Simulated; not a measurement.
# C2H6F2Sn: energies of removing a hydrogen from a Python script

The task is energies of removing a hydrogen, for C2H6F2Sn. SMILES: C[CH](F)[SnH2][F].

Computed with an electronic-structure code, driven from Python. Level of theory: PBE/def2-SVP.

## Step 1: The structure

Bond lengths: C1–C2 1.453 Å, C2–F3 1.364 Å, C2–Sn4 2.150 Å, Sn4–F5 1.909 Å, C1–H6 1.152 Å, C1–H7 1.139 Å, C1–H8 1.086 Å, C2–H9 1.067 Å, Sn4–H10 1.702 Å, Sn4–H11 1.833 Å. Angles (14 of 18 angles, heavy atoms first): C1–C2–F3 109.0°, C1–C2–Sn4 111.2°, F3–C2–Sn4 108.2°, C2–Sn4–F5 109.8°, C1–C2–H9 110.5°, F3–C2–H9 109.5°, Sn4–C2–H9 108.4°, C2–C1–H6 112.7°, C2–C1–H7 112.4°, C2–C1–H8 113.2°, C2–Sn4–H10 112.1°, C2–Sn4–H11 106.8°, F5–Sn4–H10 112.0°, F5–Sn4–H11 107.1°.

No structure file is read: the coordinates are typed or built in the script.

## Step 2: The script

Input file bde.py:

```python
'''Cost of removing each kind of hydrogen from C2H6F2Sn, fragments frozen.'''

import dft as az


def single_point(molecule, charge=0, unpaired=0):
    calc = (
        molecule.calculation()
        .basis(gaussian='def2-SVP')
        .functional('pbe')
        .accuracy('medium')
    )
    if charge:
        calc = calc.charge(charge)
    if unpaired:
        calc = calc.spin('collinear', total=unpaired)
    report = calc.run(threads=1).report
    if report['published_state_doubts']:
        print('  doubts:', report['published_state_doubts'])
    return report['free_energy_ev']

def without(molecule, index):
    rest = az.Crystal.molecule()
    for i, site in enumerate(molecule.cartesian_sites):
        if i != index:
            rest = rest.atom(site.symbol, site.position_ang)
    return rest

geometry_ang = [
    ('C', (-0.8198, 0.8547, -0.7885)),
    ('C', (0.2992, -0.0726, -0.767)),
    ('F', (1.4309, 0.5881, -1.1457)),
    ('Sn', (0.6138, -0.8636, 1.2073)),
    ('F', (0.8834, 0.5674, 2.4415)),
    ('H', (-0.9879, 1.3241, -1.8271)),
    ('H', (-0.6625, 1.7413, -0.0918)),
    ('H', (-1.7649, 0.3915, -0.5192)),
    ('H', (0.122, -0.8875, -1.4324)),
    ('H', (1.8889, -1.9909, 1.2498)),
    ('H', (-0.9377, -1.7094, 1.6936)),
]
c2h6f2sn = az.Crystal.molecule()
for symbol, xyz in geometry_ang:
    c2h6f2sn = c2h6f2sn.atom(symbol, xyz)

whole = single_point(c2h6f2sn, 0)
hydrogen = single_point(az.Crystal.molecule().atom('H', (0, 0, 0)), 0, 1)
print(f'E(molecule) = {whole:.5f} eV, E(H) = {hydrogen:.5f} eV')
for index in [7, 8, 10]:
    radical = single_point(without(c2h6f2sn, index), 0, 1)
    print(f'H{index}: homolysis {(radical + hydrogen - whole):.3f} eV')
    anion = single_point(without(c2h6f2sn, index), -1)
    print(f'H{index}: loss of a proton {(anion - whole):.3f} eV')
```

## Step 3: The input behind the calls

The package turns the script's settings into the engine's input (first run):

```yaml
crystal:
  periodic: [false, false, false]
  atoms:
    - { symbol: C, position_ang: [-0.8198, 0.8547, -0.7885] }
    - { symbol: C, position_ang: [0.2992, -0.0726, -0.767] }
    - { symbol: F, position_ang: [1.4309, 0.5881, -1.1457] }
    - { symbol: Sn, position_ang: [0.6138, -0.8636, 1.2073] }
    - { symbol: F, position_ang: [0.8834, 0.5674, 2.4415] }
    - { symbol: H, position_ang: [-0.9879, 1.3241, -1.8271] }
    - { symbol: H, position_ang: [-0.6625, 1.7413, -0.0918] }
    - { symbol: H, position_ang: [-1.7649, 0.3915, -0.5192] }
    - { symbol: H, position_ang: [0.122, -0.8875, -1.4324] }
    - { symbol: H, position_ang: [1.8889, -1.9909, 1.2498] }
    - { symbol: H, position_ang: [-0.9377, -1.7094, 1.6936] }
accuracy: medium
basis:
  gaussian:
    orbitals: def2-SVP
hamiltonian:
  xc: pbe
```

## Step 4: Running it

The run is started by

```console
$ python bde.py
```

The program printed:

```text
E(molecule) = -13422.24681 eV, E(H) = -13.56840 eV
H7: homolysis 4.895 eV
H7: loss of a proton 17.582 eV
H8: homolysis 4.228 eV
H8: loss of a proton 17.103 eV
H10: homolysis 3.137 eV
H10: loss of a proton 15.872 eV
```

It took 31 s on 1 thread of Arm Neoverse V1, shared host; peak memory 0.23 GiB.

## Step 5: Inputs of later runs

The engine's inputs for some of the other runs:

Run 2, against run 1:

```diff
@@ -4,11 +4 @@
-    - { symbol: C, position_ang: [-0.8198, 0.8547, -0.7885] }
-    - { symbol: C, position_ang: [0.2992, -0.0726, -0.767] }
-    - { symbol: F, position_ang: [1.4309, 0.5881, -1.1457] }
-    - { symbol: Sn, position_ang: [0.6138, -0.8636, 1.2073] }
-    - { symbol: F, position_ang: [0.8834, 0.5674, 2.4415] }
-    - { symbol: H, position_ang: [-0.9879, 1.3241, -1.8271] }
-    - { symbol: H, position_ang: [-0.6625, 1.7413, -0.0918] }
-    - { symbol: H, position_ang: [-1.7649, 0.3915, -0.5192] }
-    - { symbol: H, position_ang: [0.122, -0.8875, -1.4324] }
-    - { symbol: H, position_ang: [1.8889, -1.9909, 1.2498] }
-    - { symbol: H, position_ang: [-0.9377, -1.7094, 1.6936] }
+    - { symbol: H, position_ang: [0.0, 0.0, 0.0] }
@@ -20,0 +11,3 @@
+magnetization:
+  spin_polarized: true
+  initial_magnetization: 1.0
```

Run 5, against run 1:

```diff
@@ -12 +11,0 @@
-    - { symbol: H, position_ang: [0.122, -0.8875, -1.4324] }
@@ -20,0 +20,3 @@
+magnetization:
+  spin_polarized: true
+  initial_magnetization: 1.0
```

Run 7, against run 1:

```diff
@@ -14 +13,0 @@
-    - { symbol: H, position_ang: [-0.9377, -1.7094, 1.6936] }
@@ -20,0 +20,3 @@
+magnetization:
+  spin_polarized: true
+  initial_magnetization: 1.0
```

## Step 6: What the script built

Run 8 starts from these 10 atoms:

```xyz
10

C    -0.820    0.855   -0.788
C     0.299   -0.073   -0.767
F     1.431    0.588   -1.146
Sn    0.614   -0.864    1.207
F     0.883    0.567    2.442
H    -0.988    1.324   -1.827
H    -0.662    1.741   -0.092
H    -1.765    0.392   -0.519
H     0.122   -0.887   -1.432
H     1.889   -1.991    1.250
```

Lines on the test bed's own set-up are left out of the output.

## Step 7: What each run gave

One row for each of the 8 runs:

| run | system | unpaired or total moment | energy (eV) | <S²> | SCF cycles | CPU time (s) |
| --- | --- | --- | --- | --- | --- | --- |
| 1 | C2H6F2Sn | not set | -13422.2468 | 0.00 | 18 | 3.1 |
| 2 | H | 1 | -13.5684 | 0.75 | 6 | 0.04 |
| 3 | C2H5F2Sn | 1 | -13403.7837 | 0.75 | 21 | 5.7 |
| 4 | C2H5F2Sn, charge -1 | not set | -13404.6644 | 0.00 | 27 | 3.9 |
| 5 | C2H5F2Sn | 1 | -13404.4506 | 0.75 | 19 | 5.5 |
| 6 | C2H5F2Sn, charge -1 | not set | -13405.1438 | 0.00 | 19 | 3.1 |
| 7 | C2H5F2Sn | 1 | -13405.5412 | 0.75 | 19 | 5.6 |
| 8 | C2H5F2Sn, charge -1 | not set | -13406.3752 | 0.00 | 18 | 3.2 |

Totals carry meaning only in balanced differences at one level of theory.

## Step 8: Outcome

| quantity | value |
| --- | --- |
| weakest bond to hydrogen among those tried (homolysis) | H10 (counted from 0), 3.137 eV |
| easiest loss of a proton among those tried | H10, 15.872 eV |
| runs compared | 8 |

The fragments aren't relaxed and zero-point energy is left out, so these aren't bond dissociation enthalpies. Losing a bare proton in the gas phase costs far more than homolysis, as charges must be parted. All 8 runs converged (6 to 27 cycles). Notes:
- The geometry is a force-field or estimated start, not a minimum of this method, and the basis set is short of its limit. All parts are taken at fixed geometry, without zero-point energy.
- def2 sets replace the cores of elements past krypton by effective core potentials.
- The spin-orbit lowering of heavy atoms is left out.
- Anions want diffuse functions, which this basis lacks.
